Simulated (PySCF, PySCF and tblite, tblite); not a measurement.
# C8H13N: a path driven as ring inversion, and NMR exchange

How fast is ring inversion in C8H13N (`CC1(C)CC[C@@H](C#N)C1`), and when do the exchanging lines merge?

Computed with tblite 0.8.0 (tight binding) and PySCF 2.14.0 (DFT, with response routines of our own); each step states its level. Atoms count from 0 throughout.

## Step 1: The starting structure

22 atoms, charge 0, multiplicity 1; geometry from: force field or distance geometry start.

Bonds of the start (Å): C0–C1 1.54, C0–H10 1.10, C0–H11 1.09, C0–H9 1.11, C1–C2 1.52, C1–C3 1.55, C1–C8 1.56, C2–H12 1.11, C2–H13 1.10, C2–H14 1.09, C3–C4 1.52, C3–H15 1.11, C3–H16 1.09, C4–C5 1.52, C4–H17 1.10, C4–H18 1.10, C5–C6 1.48, C5–C8 1.52, C5–H19 1.09, C6–N7 1.17, C8–H20 1.10, C8–H21 1.09.

## Step 2: GFN2-xTB relaxation, start minimum

The job: settings as JSON, then the geometry in Å.

```
{"job": {"xc": "GFN2-xTB", "basis": "xTB", "kind": "relax"}, "charge": 0, "multiplicity": 1}
C     -1.112300     0.387500     1.590400
C     -0.641500     0.294700     0.130100
C     -1.726100     0.823700    -0.786800
C      0.670300     1.093900    -0.062100
C      1.531600     0.213400    -0.953000
C      1.217400    -1.208200    -0.509200
C      1.984200    -1.570400     0.697800
N      2.589000    -1.857900     1.656500
C     -0.280500    -1.177300    -0.233100
H     -2.049600    -0.180300     1.743100
H     -1.322200     1.429600     1.867800
H     -0.377800    -0.007700     2.290600
H     -1.988200     1.868400    -0.538800
H     -2.648400     0.234000    -0.701800
H     -1.423400     0.805300    -1.837200
H      1.184300     1.236600     0.915600
H      0.510600     2.081500    -0.485700
H      1.221100     0.345400    -2.003800
H      2.593000     0.478700    -0.880500
H      1.461500    -1.925100    -1.293200
H     -0.815100    -1.459000    -1.148300
H     -0.588200    -1.887500     0.540800
```

The run is started by

```
OMP_NUM_THREADS=1 python ens_run.py task.json out
```

One launch serves the whole session.

The program printed:

```text
step      E/eV     max force
  0    -725.55541    3.192
  1    -725.44402    8.804
  2    -725.64607    0.864
  3    -725.65465    0.395
  4    -725.66133    0.419
  5    -725.66698    0.387
  6    -725.66928    0.159
  7    -725.67044    0.088
  8    -725.67136    0.159
  9    -725.67217    0.138
 10    -725.67272    0.074
 11    -725.67311    0.057
 12    -725.67350    0.102
 13    -725.67394    0.114
 14    -725.67437    0.072
 15    -725.67477    0.054
 16    -725.67520    0.084
 17    -725.67565    0.095
 18    -725.67605    0.070
 19    -725.67631    0.032
 20    -725.67649    0.041
 21    -725.67666    0.053
 22    -725.67684    0.040
 23    -725.67697    0.021
 24    -725.67705    0.024
 25    -725.67713    0.032
 26    -725.67720    0.029
 27    -725.67728    0.020
 28    -725.67736    0.026
 29    -725.67745    0.039
 30    -725.67757    0.044
 31    -725.67772    0.037
 32    -725.67790    0.027
 33    -725.67811    0.030
 34    -725.67829    0.034
 35    -725.67844    0.030
 36    -725.67856    0.027
 37    -725.67863    0.022
 38    -725.67869    0.017
 39    -725.67873    0.015
 40    -725.67877    0.014
 41    -725.67879    0.011
 42    -725.67881    0.010
 43    -725.67882    0.010
 44    -725.67884    0.009
 45    -725.67885    0.009
 46    -725.67887    0.009
 47    -725.67888    0.008
 48    -725.67889    0.007
 49    -725.67891    0.009
 50    -725.67892    0.012
 51    -725.67894    0.013
 52    -725.67896    0.011
 53    -725.67899    0.014
 54    -725.67902    0.018
 55    -725.67905    0.016
 56    -725.67908    0.011
 57    -725.67910    0.011
 58    -725.67912    0.018
 59    -725.67913    0.019
 60    -725.67915    0.013
 61    -725.67917    0.010
 62    -725.67920    0.014
 63    -725.67922    0.021
 64    -725.67927    0.032
 65    -725.67933    0.022
 66    -725.67939    0.082
 67    -725.67949    0.027
 68    -725.67965    0.076
 69    -725.67980    0.092
 70    -725.67995    0.062
 71    -725.68009    0.026
 72    -725.68019    0.036
 73    -725.68026    0.039
 74    -725.68031    0.029
 75    -725.68038    0.022
 76    -725.68046    0.037
 77    -725.68053    0.052
 78    -725.68059    0.028
 79    -725.68064    0.021
 80    -725.68072    0.033
 81    -725.68082    0.056
 82    -725.68091    0.047
 83    -725.68097    0.019
 84    -725.68101    0.010
 85    -725.68103    0.021
 86    -725.68104    0.019
 87    -725.68105    0.010
 88    -725.68105    0.005
 89    -725.68106    0.011
 90    -725.68106    0.014
 91    -725.68107    0.009
 92    -725.68107    0.004
 93    -725.68107    0.005
 94    -725.68108    0.009
 95    -725.68108    0.011
 96    -725.68108    0.009
 97    -725.68109    0.003
```

Gain 0.126 eV; displacement 0.13 Å root mean square.

## Step 3: Relaxed scan, ring torsion 1 driven

The job: settings as JSON, then the geometry in Å.

```
{"job": {"xc": "GFN2-xTB", "basis": "xTB", "coordinate": [["t", [1, 3, 4, 5], 1.0]], "kind": "drive"}, "charge": 0, "multiplicity": 1}
C     -1.040237     0.333778     1.590996
C     -0.636773     0.287712     0.117115
C     -1.772858     0.847776    -0.739902
C      0.669185     1.085481    -0.111466
C      1.561093     0.199190    -0.977164
C      1.222716    -1.212705    -0.483267
C      1.865541    -1.467619     0.782320
N      2.368902    -1.666058     1.789969
C     -0.303618    -1.160701    -0.312552
H     -1.972273    -0.205260     1.749145
H     -1.182503     1.363371     1.912727
H     -0.269572    -0.118328     2.212012
H     -2.030794     1.854136    -0.417346
H     -2.660122     0.224047    -0.650793
H     -1.482704     0.886980    -1.787894
H      1.161851     1.266277     0.845048
H      0.476823     2.050023    -0.579197
H      1.286871     0.283156    -2.030141
H      2.619037     0.438594    -0.872503
H      1.536116    -1.992494    -1.184420
H     -0.772313    -1.388199    -1.271036
H     -0.654776    -1.889769     0.417499
```

The program printed:

```text
point  coordinate     E/eV
  0    -21.000     -725.66386
  1     -7.000     -725.64428
  2      7.100     -725.64783
  3     21.000     -725.67159
  4     34.200     -725.66533
```

The highest point is number 1, 0.5 kcal/mol above the first.

## Step 4: Relaxed scan, ring torsion 3 driven

The job: settings as JSON, then the geometry in Å.

```
{"job": {"xc": "GFN2-xTB", "basis": "xTB", "coordinate": [["t", [4, 5, 8, 1], 1.0]], "kind": "drive"}, "charge": 0, "multiplicity": 1}
C     -0.651621     0.395063     1.528358
C     -0.668746     0.340263     0.000512
C     -2.025861     0.815309    -0.512306
C      0.486320     1.163429    -0.588008
C      1.726156     0.278787    -0.446908
C      1.199328    -1.177207    -0.474400
C      1.653987    -1.899370     0.686489
N      2.011426    -2.459770     1.617555
C     -0.340981    -1.077627    -0.490091
H     -1.460731    -0.206989     1.936657
H     -0.782051     1.418845     1.872758
H      0.285216     0.013446     1.925955
H     -2.216006     1.835212    -0.185795
H     -2.820573     0.179206    -0.128807
H     -2.061666     0.791696    -1.599691
H      0.608903     2.119617    -0.081713
H      0.287758     1.360047    -1.643372
H      2.444417     0.454906    -1.246754
H      2.231507     0.475530     0.500007
H      1.561775    -1.715503    -1.355543
H     -0.702904    -1.208113    -1.511135
H     -0.801588    -1.843202     0.134512
```

The program printed:

```text
point  coordinate     E/eV
  0     -5.900     -725.66672
  1      7.000     -725.65719
  2     20.000     -725.65792
  3     32.800     -725.66265
```

The highest point is number 1, 0.2 kcal/mol above the first.

## Step 5: Nudged elastic band, leg 1

The job: settings as JSON, then the geometry in Å.

```
{"job": {"xc": "GFN2-xTB", "basis": "xTB", "kind": "neb"}, "charge": 0, "multiplicity": 1}
C     -1.040237     0.333778     1.590996
C     -0.636773     0.287712     0.117115
C     -1.772858     0.847776    -0.739902
C      0.669185     1.085481    -0.111466
C      1.561093     0.199190    -0.977164
C      1.222716    -1.212705    -0.483267
C      1.865541    -1.467619     0.782320
N      2.368902    -1.666058     1.789969
C     -0.303618    -1.160701    -0.312552
H     -1.972273    -0.205260     1.749145
H     -1.182503     1.363371     1.912727
H     -0.269572    -0.118328     2.212012
H     -2.030794     1.854136    -0.417346
H     -2.660122     0.224047    -0.650793
H     -1.482704     0.886980    -1.787894
H      1.161851     1.266277     0.845048
H      0.476823     2.050023    -0.579197
H      1.286871     0.283156    -2.030141
H      2.619037     0.438594    -0.872503
H      1.536116    -1.992494    -1.184420
H     -0.772313    -1.388199    -1.271036
H     -0.654776    -1.889769     0.417499
```

The program printed:

```text
image   E - E0 / eV
  0       0.0000
  1       0.0190
  2       0.0215
  3       0.0367
  4       0.0360
  5       0.0174
  6       0.0036
```

The highest point is number 3, 0.8 kcal/mol above the first.

## Step 6: Saddle search, leg 1

The job: settings as JSON, then the geometry in Å.

```
{"job": {"xc": "GFN2-xTB", "basis": "xTB", "kind": "saddle"}, "charge": 0, "multiplicity": 1}
C     -0.824946     0.312042     1.569230
C     -0.653127     0.312492     0.048510
C     -1.933199     0.836111    -0.602959
C      0.573667     1.163684    -0.355803
C      1.700017     0.203954    -0.768782
C      1.204122    -1.214628    -0.432157
C      1.696738    -1.637058     0.855453
N      2.114134    -1.979139     1.864127
C     -0.326349    -1.105285    -0.453311
H     -1.683665    -0.291629     1.857015
H     -0.987806     1.324282     1.934172
H      0.057872    -0.092432     2.058175
H     -2.154317     1.840541    -0.248693
H     -2.776546     0.192956    -0.359482
H     -1.830095     0.868226    -1.685713
H      0.886579     1.793571     0.475979
H      0.323180     1.824349    -1.185959
H      1.890002     0.273330    -1.840280
H      2.632083     0.424985    -0.248215
H      1.562677    -1.948397    -1.162096
H     -0.674050    -1.229354    -1.480504
H     -0.796970    -1.872599     0.161293
```

The program printed:

```text
step      E/eV     max force
  0    -725.64439   0.0229
  1    -725.64538   0.0733
  2    -725.64579   0.0166
  3    -725.64573   0.0276
  4    -725.64551   0.0361
  5    -725.64560   0.0088
  6    -725.64561   0.0000
lowest wavenumbers (cm-1): -74.5 111.0 154.8 221.4 224.8 251.2
```

Point group C1; 1 imaginary mode, 74i cm⁻¹, carried by C3, C4, H15, C0. Steps downhill from it reached both ends.

## Step 7: Nudged elastic band, leg 2

The job: settings as JSON, then the geometry in Å.

```
{"job": {"xc": "GFN2-xTB", "basis": "xTB", "kind": "neb"}, "charge": 0, "multiplicity": 1}
C     -0.650120     0.392038     1.528689
C     -0.668686     0.338952     0.000860
C     -2.026152     0.814683    -0.510317
C      0.485781     1.162401    -0.588314
C      1.725995     0.277711    -0.450105
C      1.198987    -1.178367    -0.472551
C      1.651623    -1.895181     0.692425
N      2.007983    -2.451437     1.626403
C     -0.341131    -1.078451    -0.490914
H     -1.461598    -0.206973     1.936739
H     -0.775539     1.415883     1.874630
H      0.285245     0.005825     1.925233
H     -2.217026     1.833383    -0.180431
H     -2.820347     0.176612    -0.129040
H     -2.061866     0.794736    -1.597764
H      0.609051     2.118274    -0.081612
H      0.285781     1.359841    -1.643212
H      2.440888     0.451981    -1.253383
H      2.235558     0.476579     0.494099
H      1.562800    -1.720544    -1.350761
H     -0.701243    -1.207385    -1.512709
H     -0.803626    -1.844459     0.131685
```

The program printed:

```text
image   E - E0 / eV
  0       0.0000
  1       0.0092
  2       0.0213
  3       0.0232
  4       0.0193
  5       0.0220
  6       0.0136
```

The highest point is number 3, 0.5 kcal/mol above the first.

## Step 8: Saddle search, leg 2

The job: settings as JSON, then the geometry in Å.

```
{"job": {"xc": "GFN2-xTB", "basis": "xTB", "kind": "saddle"}, "charge": 0, "multiplicity": 1}
C     -0.791997     0.617527     1.549809
C     -0.676114     0.368741     0.043548
C     -1.986271     0.764222    -0.633589
C      0.518213     1.145270    -0.538328
C      1.717534     0.250196    -0.257563
C      1.182961    -1.156705    -0.576828
C      1.870155    -2.162595     0.187157
N      2.405358    -2.943079     0.829763
C     -0.321230    -1.113735    -0.218066
H     -1.645188     0.080617     1.959070
H     -0.930796     1.677016     1.752516
H      0.098505     0.282564     2.075992
H     -2.216852     1.807862    -0.429031
H     -2.806309     0.153335    -0.262006
H     -1.915745     0.631086    -1.710958
H      0.629310     2.133616    -0.095243
H      0.393496     1.269766    -1.616581
H      2.590570     0.500095    -0.858430
H      1.995183     0.312027     0.796142
H      1.322073    -1.372322    -1.641766
H     -0.917481    -1.533122    -1.028420
H     -0.515374    -1.712381     0.672813
```

The program printed:

```text
step      E/eV     max force
  0    -725.65425   0.0538
  1    -725.65886   0.0349
  2    -725.65892   0.0333
  3    -725.65894   0.0066
  4    -725.65894   0.0030
lowest wavenumbers (cm-1): -28.0 135.9 166.1 220.3 247.8 250.0
```

Point group C1; 1 imaginary mode, 28i cm⁻¹, carried by N7, C0, C8. Steps downhill from it reached both ends.

## Step 9: Shieldings, start: PBE0/pcSseg-1

The job: settings as JSON, then the geometry in Å.

```
{"job": {"kind": "nmr", "xc": "PBE0", "basis": "pcSseg-1", "pop": false}, "charge": 0, "multiplicity": 1}
C     -1.040237     0.333778     1.590996
C     -0.636773     0.287712     0.117115
C     -1.772858     0.847776    -0.739902
C      0.669185     1.085481    -0.111466
C      1.561093     0.199190    -0.977164
C      1.222716    -1.212705    -0.483267
C      1.865541    -1.467619     0.782320
N      2.368902    -1.666058     1.789969
C     -0.303618    -1.160701    -0.312552
H     -1.972273    -0.205260     1.749145
H     -1.182503     1.363371     1.912727
H     -0.269572    -0.118328     2.212012
H     -2.030794     1.854136    -0.417346
H     -2.660122     0.224047    -0.650793
H     -1.482704     0.886980    -1.787894
H      1.161851     1.266277     0.845048
H      0.476823     2.050023    -0.579197
H      1.286871     0.283156    -2.030141
H      2.619037     0.438594    -0.872503
H      1.536116    -1.992494    -1.184420
H     -0.772313    -1.388199    -1.271036
H     -0.654776    -1.889769     0.417499
```

The program printed:

```text
coarse grid: 17816 points
cycle   1  E = -366.8018472540  dE =  1.121e+00  |g| = 5.434e-01  |ddm| = 4.109e+00
cycle   2  E = -366.6877740593  dE =  1.141e-01  |g| = 9.175e-01  |ddm| = 1.239e+00
cycle   3  E = -366.8697195867  dE = -1.819e-01  |g| = 2.048e-01  |ddm| = 7.897e-01
cycle   4  E = -366.8788702304  dE = -9.151e-03  |g| = 4.531e-02  |ddm| = 1.753e-01
cycle   5  E = -366.8792940913  dE = -4.239e-04  |g| = 1.378e-02  |ddm| = 5.439e-02
cycle   6  E = -366.8793369316  dE = -4.284e-05  |g| = 2.897e-03  |ddm| = 1.557e-02
cycle   7  E = -366.8793388018  dE = -1.870e-06  |g| = 5.169e-04  |ddm| = 2.599e-03
final grid: 170496 points
cycle   8  E = -366.9343107258  dE = -7.545e-05  |g| = 9.546e-03  |ddm| = 5.115e-02
cycle   9  E = -366.9342997158  dE =  1.101e-05  |g| = 1.170e-02  |ddm| = 1.981e-02
cycle  10  E = -366.9343342050  dE = -3.449e-05  |g| = 1.620e-03  |ddm| = 1.166e-02
cycle  11  E = -366.9343346691  dE = -4.640e-07  |g| = 6.848e-04  |ddm| = 1.616e-03
cycle  12  E = -366.9343347596  dE = -9.060e-08  |g| = 2.053e-04  |ddm| = 5.543e-04
cycle  13  E = -366.9343347690  dE = -9.305e-09  |g| = 3.470e-05  |ddm| = 1.744e-04
cycle  14  E = -366.9343347692  dE = -2.628e-10  |g| = 6.160e-06  |ddm| = 3.455e-05
converged SCF energy = -366.9343347692

GIAO shielding tensors (ppm)
atom      isotropic    diamagn.    paramagn.     s11        s22        s33       span
  0 C      152.387     246.425     -94.037    135.279    140.229    181.655     46.376
  1 C      147.825     246.451     -98.626    120.637    160.902    161.936     41.299
  2 C      153.231     246.097     -92.865    133.596    143.177    182.921     49.324
  3 C      144.272     247.779    -103.507    117.761    138.671    176.383     58.622
  4 C      151.306     248.257     -96.950    124.205    157.805    171.910     47.705
  5 C      155.869     252.329     -96.460    137.574    162.492    167.542     29.968
  6 C       58.175     261.672    -203.496    -65.828    -54.421    294.775    360.603
  7 N      -30.948     340.608    -371.556   -201.447   -175.453    284.055    485.503
  8 C      137.917     247.883    -109.967    113.447    136.977    163.326     49.878
  9 H       30.567      31.073      -0.506     26.887     27.651     37.165     10.278
 10 H       30.523      31.027      -0.504     26.736     27.888     36.945     10.208
 11 H       29.916      31.840      -1.923     25.004     29.687     35.058     10.053
 12 H       30.608      30.668      -0.060     26.622     27.835     37.367     10.744
 13 H       30.614      30.654      -0.040     26.581     28.177     37.085     10.504
 14 H       30.633      31.122      -0.489     26.312     28.969     36.618     10.306
 15 H       29.665      32.676      -3.011     25.891     28.790     34.314      8.423
 16 H       30.124      32.142      -2.019     25.872     28.893     35.606      9.734
 17 H       29.871      31.205      -1.334     25.452     27.595     36.566     11.114
 18 H       29.679      30.006      -0.327     25.241     26.816     36.980     11.739
 19 H       28.953      29.366      -0.413     24.186     26.482     36.191     12.005
 20 H       30.117      32.828      -2.711     25.121     29.872     35.359     10.238
 21 H       29.838      32.508      -2.671     26.304     28.832     34.378      8.073
```

It took 39 s on 1 thread of Arm Neoverse V1, shared host; peak memory 1 GiB.

In short: HOMO -8.89 eV, LUMO 0.62 eV; dipole 4.01 D.

(Part 1 of 3 ends here.)
